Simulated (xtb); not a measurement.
# CH4O2SW (SMILES [CH3][W](=[O])([OH])=[S]) at GFN0-xTB, part 2 of 2

xtb 6.7.1. The steps go on from the part before.

### 3 The distorted shape, same level

Input file .CHRG:

```
0
```

Input file .UHF:

```
0
```

Input file mol.xyz:

```xyz
9
start
C     -0.21084    -0.09050    -1.22211
W      0.81670     0.81954     0.49326
O      2.10012    -0.24354     0.70286
O     -0.48494     1.09602     1.74434
S      1.56456     2.66492    -0.41533
H     -1.10960     0.47656    -1.52788
H      0.43506    -0.14246    -2.11766
H     -0.70632    -1.64388    -0.93086
H     -1.08348     1.20562     2.49674
```

Started as:

```console
$ xtb mol.xyz --json --gfn0 --grad > mol.out
```

Standard output:

```text
* xtb version 6.7.1
   ID    Z sym.   atoms
    1    6 C      1
    2   74 W      2
    3    8 O      3, 4
    4   16 S      5
    5    1 H      6-9

           -------------------------------------------------
          |                Calculation Setup                |
           -------------------------------------------------

          program call               : xtb mol.xyz --json --gfn0 --grad
          coordinate file            : mol.xyz
          omp threads                :                     1

molecular fragmentation (1/2 indicates fragments):
111111121
# atoms in fragment 1/2:     8     1
 fragment masses (1/2) :      262.94        1.01
CMA distance (Bohr)    :   6.229
constraining FC (au)   :  0.0500
########################################################################
[WARNING] Please study the warnings concerning your input carefully
-1- prog_main_parseArguments: The use of '--gfn0' is discouraged, please use '--gfn 0' next time
########################################################################

           -------------------------------------------------
          |                 G F N 0 - x T B                 |
           -------------------------------------------------

      * Hamiltonian:
        H0-scaling (s, p, d)           2.000000    2.486800    2.270000
        zeta-weighting                 1.000000
      * Dispersion:
        s8                             2.850000
        a1                             0.800000
        a2                             4.600000
        s9                             0.000000
      * Repulsion:
        kExp                           1.500000
        rExp                           1.000000
      * Coulomb:
        alpha                          0.000000
        third order                    atomic
        anisotropic                    false
      * Polar bond correction:
        rad-shift                      0.053700
        strength                      -0.012900
        en-exp                         3.484700
        en-scale                       0.509700

          ...................................................
          :                      SETUP                      :
          :.................................................:
          :  # basis functions                  40          :
          :  # atomic orbitals                  38          :
          :  # shells                           20          :
          :  # electrons                        32          :
          :  electronic temp.          300.0000000     K    :
          :  accuracy                    1.0000000          :
          :  -> integral cutoff          0.2500000E+02      :
          :  -> integral neglect         0.1000000E-07      :
          ...................................................
  Checking positiv definite overlap ...  done.

         #    Occupation            Energy/Eh            Energy/eV
      -------------------------------------------------------------
         1        2.0000           -0.7506573             -20.4264
       ...           ...                  ...                  ...
        10        2.0000           -0.4504050             -12.2561
        11        2.0000           -0.4460834             -12.1385
        12        2.0000           -0.4419458             -12.0260
        13        2.0000           -0.4347702             -11.8307
        14        2.0000           -0.4281295             -11.6500
        15        2.0000           -0.4245249             -11.5519
        16        2.0000           -0.4165033             -11.3336 (HOMO)
        17                         -0.2929050              -7.9704 (LUMO)
        18                         -0.2353040              -6.4029
        19                         -0.2221318              -6.0445
        20                         -0.1881811              -5.1207
        21                         -0.1724831              -4.6935
       ...                                ...                  ...
        38                          2.0756940              56.4825
      -------------------------------------------------------------
                  HL-Gap            0.1235983 Eh            3.3633 eV
             Fermi-level            0.0000000 Eh            0.0000 eV

 EHT (total)                   0 d,  0 h,  0 min,  0.003 sec
 EHT setup                      ...        0 min,  0.000 sec (  2.819%)
 Coordination number            ...        0 min,  0.000 sec (  1.473%)
 EEQ model density              ...        0 min,  0.000 sec (  0.908%)
 D4 Dispersion                  ...        0 min,  0.000 sec (  4.245%)
 Integral evaluation            ...        0 min,  0.001 sec ( 30.221%)
 Cholesky factorization         ...        0 min,  0.000 sec (  1.674%)
 Zeroth order Hamiltonian       ...        0 min,  0.000 sec ( 11.230%)
 Gradient calculation           ...        0 min,  0.001 sec ( 43.269%)

         :::::::::::::::::::::::::::::::::::::::::::::::::::::
         ::                     SUMMARY                     ::
         :::::::::::::::::::::::::::::::::::::::::::::::::::::
         :: total energy             -16.814952117306 Eh    ::
         :: gradient norm              0.108526010308 Eh/a0 ::
         :: HOMO-LUMO gap              3.363281411167 eV    ::
         ::.................................................::
         :: H0 energy                -16.388828606334 Eh    ::
         :: repulsion energy           0.105030328502 Eh    ::
         :: electrostat energy        -0.528411231956 Eh    ::
         :: -> Gsolv                   0.000000000000 Eh    ::
         ::    -> Gsasa                0.000000000000 Eh    ::
         ::    -> Gshift               0.000000000000 Eh    ::
         :: dispersion energy         -0.002742607516 Eh    ::
         :: short-range corr.         -0.000000000000 Eh    ::
         :: add. restraining           0.000000000000 Eh    ::
         :: total charge              -0.000000000000 e     ::
         :::::::::::::::::::::::::::::::::::::::::::::::::::::

           -------------------------------------------------
          |                Property Printout                |
           -------------------------------------------------

    * Orbital Energies and Occupations

         #    Occupation            Energy/Eh            Energy/eV
      -------------------------------------------------------------
         1        2.0000           -0.7506573             -20.4264
       ...           ...                  ...                  ...
         4        2.0000           -0.6159785             -16.7616
         5        2.0000           -0.5292192             -14.4008
         6        2.0000           -0.5197645             -14.1435
         7        2.0000           -0.4883992             -13.2900
         8        2.0000           -0.4636246             -12.6159
         9        2.0000           -0.4600384             -12.5183
        10        2.0000           -0.4504050             -12.2561
        11        2.0000           -0.4460834             -12.1385
        12        2.0000           -0.4419458             -12.0260
        13        2.0000           -0.4347702             -11.8307
        14        2.0000           -0.4281295             -11.6500
        15        2.0000           -0.4245249             -11.5519
        16        2.0000           -0.4165033             -11.3336 (HOMO)
        17                         -0.2929050              -7.9704 (LUMO)
        18                         -0.2353040              -6.4029
        19                         -0.2221318              -6.0445
        20                         -0.1881811              -5.1207
        21                         -0.1724831              -4.6935
        22                         -0.1625785              -4.4240
        23                         -0.1494761              -4.0675
        24                         -0.1289895              -3.5100
        25                         -0.0938175              -2.5529
        26                         -0.0861167              -2.3434
        27                         -0.0175096              -0.4765
       ...                                ...                  ...
        38                          2.0756940              56.4825
      -------------------------------------------------------------
                  HL-Gap            0.1235983 Eh            3.3633 eV
             Fermi-level            0.0000000 Eh            0.0000 eV

     #   Z          covCN         q      C6AA      α(0)
     1   6 C        2.803    -0.765    59.206    12.565
     2  74 W        3.523     1.733   298.473    39.679
     3   8 O        0.830    -0.784    31.019     7.473
     4   8 O        1.633    -0.983    36.231     8.141
     5  16 S        0.947    -0.326   152.951    20.922
     6   1 H        0.922     0.247     0.889     1.475
     7   1 H        0.922     0.262     0.834     1.428
     8   1 H        0.041     0.148     3.494     3.418
     9   1 H        0.805     0.468     0.377     0.965

 Mol. C6AA /au·bohr⁶  :       2767.635398
 Mol. C8AA /au·bohr⁸  :     167840.980663
 Mol. α(0) /au        :         96.064724

Wiberg/Mayer (AO) data.
largest (>0.10) Wiberg bond orders for each atom

 ---------------------------------------------------------------------------
     #   Z sym  total        # sym  WBO       # sym  WBO       # sym  WBO
 ---------------------------------------------------------------------------
     1   6 C    3.657 --     7 H    0.979     6 H    0.977     8 H    0.888
                             2 W    0.780
     2  74 W    5.133 --     3 O    1.585     5 S    1.454     4 O    1.236
                             1 C    0.780
     3   8 O    1.703 --     2 W    1.585
     4   8 O    2.309 --     2 W    1.236     9 H    0.966
     5  16 S    1.583 --     2 W    1.454
     6   1 H    0.992 --     1 C    0.977
     7   1 H    0.993 --     1 C    0.979
     8   1 H    0.931 --     1 C    0.888
     9   1 H    0.986 --     4 O    0.966
 ---------------------------------------------------------------------------

Topologies differ in total number of bonds
Writing topology from bond orders to xtbtopo.mol

 dipole moment from electron density (au)
     X       Y       Z
  -3.0965  -0.5008   2.6115  total (Debye):   10.374

           -------------------------------------------------
          | TOTAL ENERGY              -16.814952117306 Eh   |
          | GRADIENT NORM               0.108526010308 Eh/α |
          | HOMO-LUMO GAP               3.363281411167 eV   |
           -------------------------------------------------

------------------------------------------------------------------------
------------------------------------------------------------------------
 total:
 * wall-time:     0 d,  0 h,  0 min,  0.014 sec
 *  cpu-time:     0 d,  0 h,  0 min,  0.014 sec
 * ratio c/w:     1.000 speedup
 SCF:
 * wall-time:     0 d,  0 h,  0 min,  0.003 sec
 *  cpu-time:     0 d,  0 h,  0 min,  0.003 sec
 * ratio c/w:     0.999 speedup
```

Standard error:

```text
normal termination of xtb
```

It took 0.039 s on 1 thread of Intel Xeon Platinum 8488C (Sapphire Rapids), shared host.

### 4 What came out

What follows sums up all 2 parts.

At GFN0-xTB:

```
                                                         quantity         value
                                        first shape: total energy  -16.87706 Eh
                                       first shape: dipole moment       11.42 D
                                         first shape: HOMO energy     -11.33 eV
                                         first shape: LUMO energy      -7.00 eV
                                       first shape: HOMO–LUMO gap       4.33 eV
                                   first shape: dispersion energy  -6.61 kJ/mol
                            first shape: largest force on an atom    2.792 eV/Å
                      first shape: mean polarisability (D4 model)    91.9 bohr³
                                    distorted shape: total energy  -16.81495 Eh
                                   distorted shape: dipole moment       10.37 D
                                     distorted shape: HOMO energy     -11.33 eV
                                     distorted shape: LUMO energy      -7.97 eV
                                   distorted shape: HOMO–LUMO gap       3.36 eV
                               distorted shape: dispersion energy  -7.20 kJ/mol
                        distorted shape: largest force on an atom    3.671 eV/Å
                  distorted shape: mean polarisability (D4 model)    96.1 bohr³
energy change with the C1–H8 bond stretched from 1.104 to 1.656 Å      1.690 eV
```

**Reading.** With the C1–H8 bond stretched from 1.104 to 1.656 Å the energy rises by 1.69 eV (39 kcal/mol). The first shape isn't relaxed at this level, so the change isn't measured from a minimum. The largest force (first shape) is 2.79 eV/Å: the shape isn't a stationary point for this species at this level.
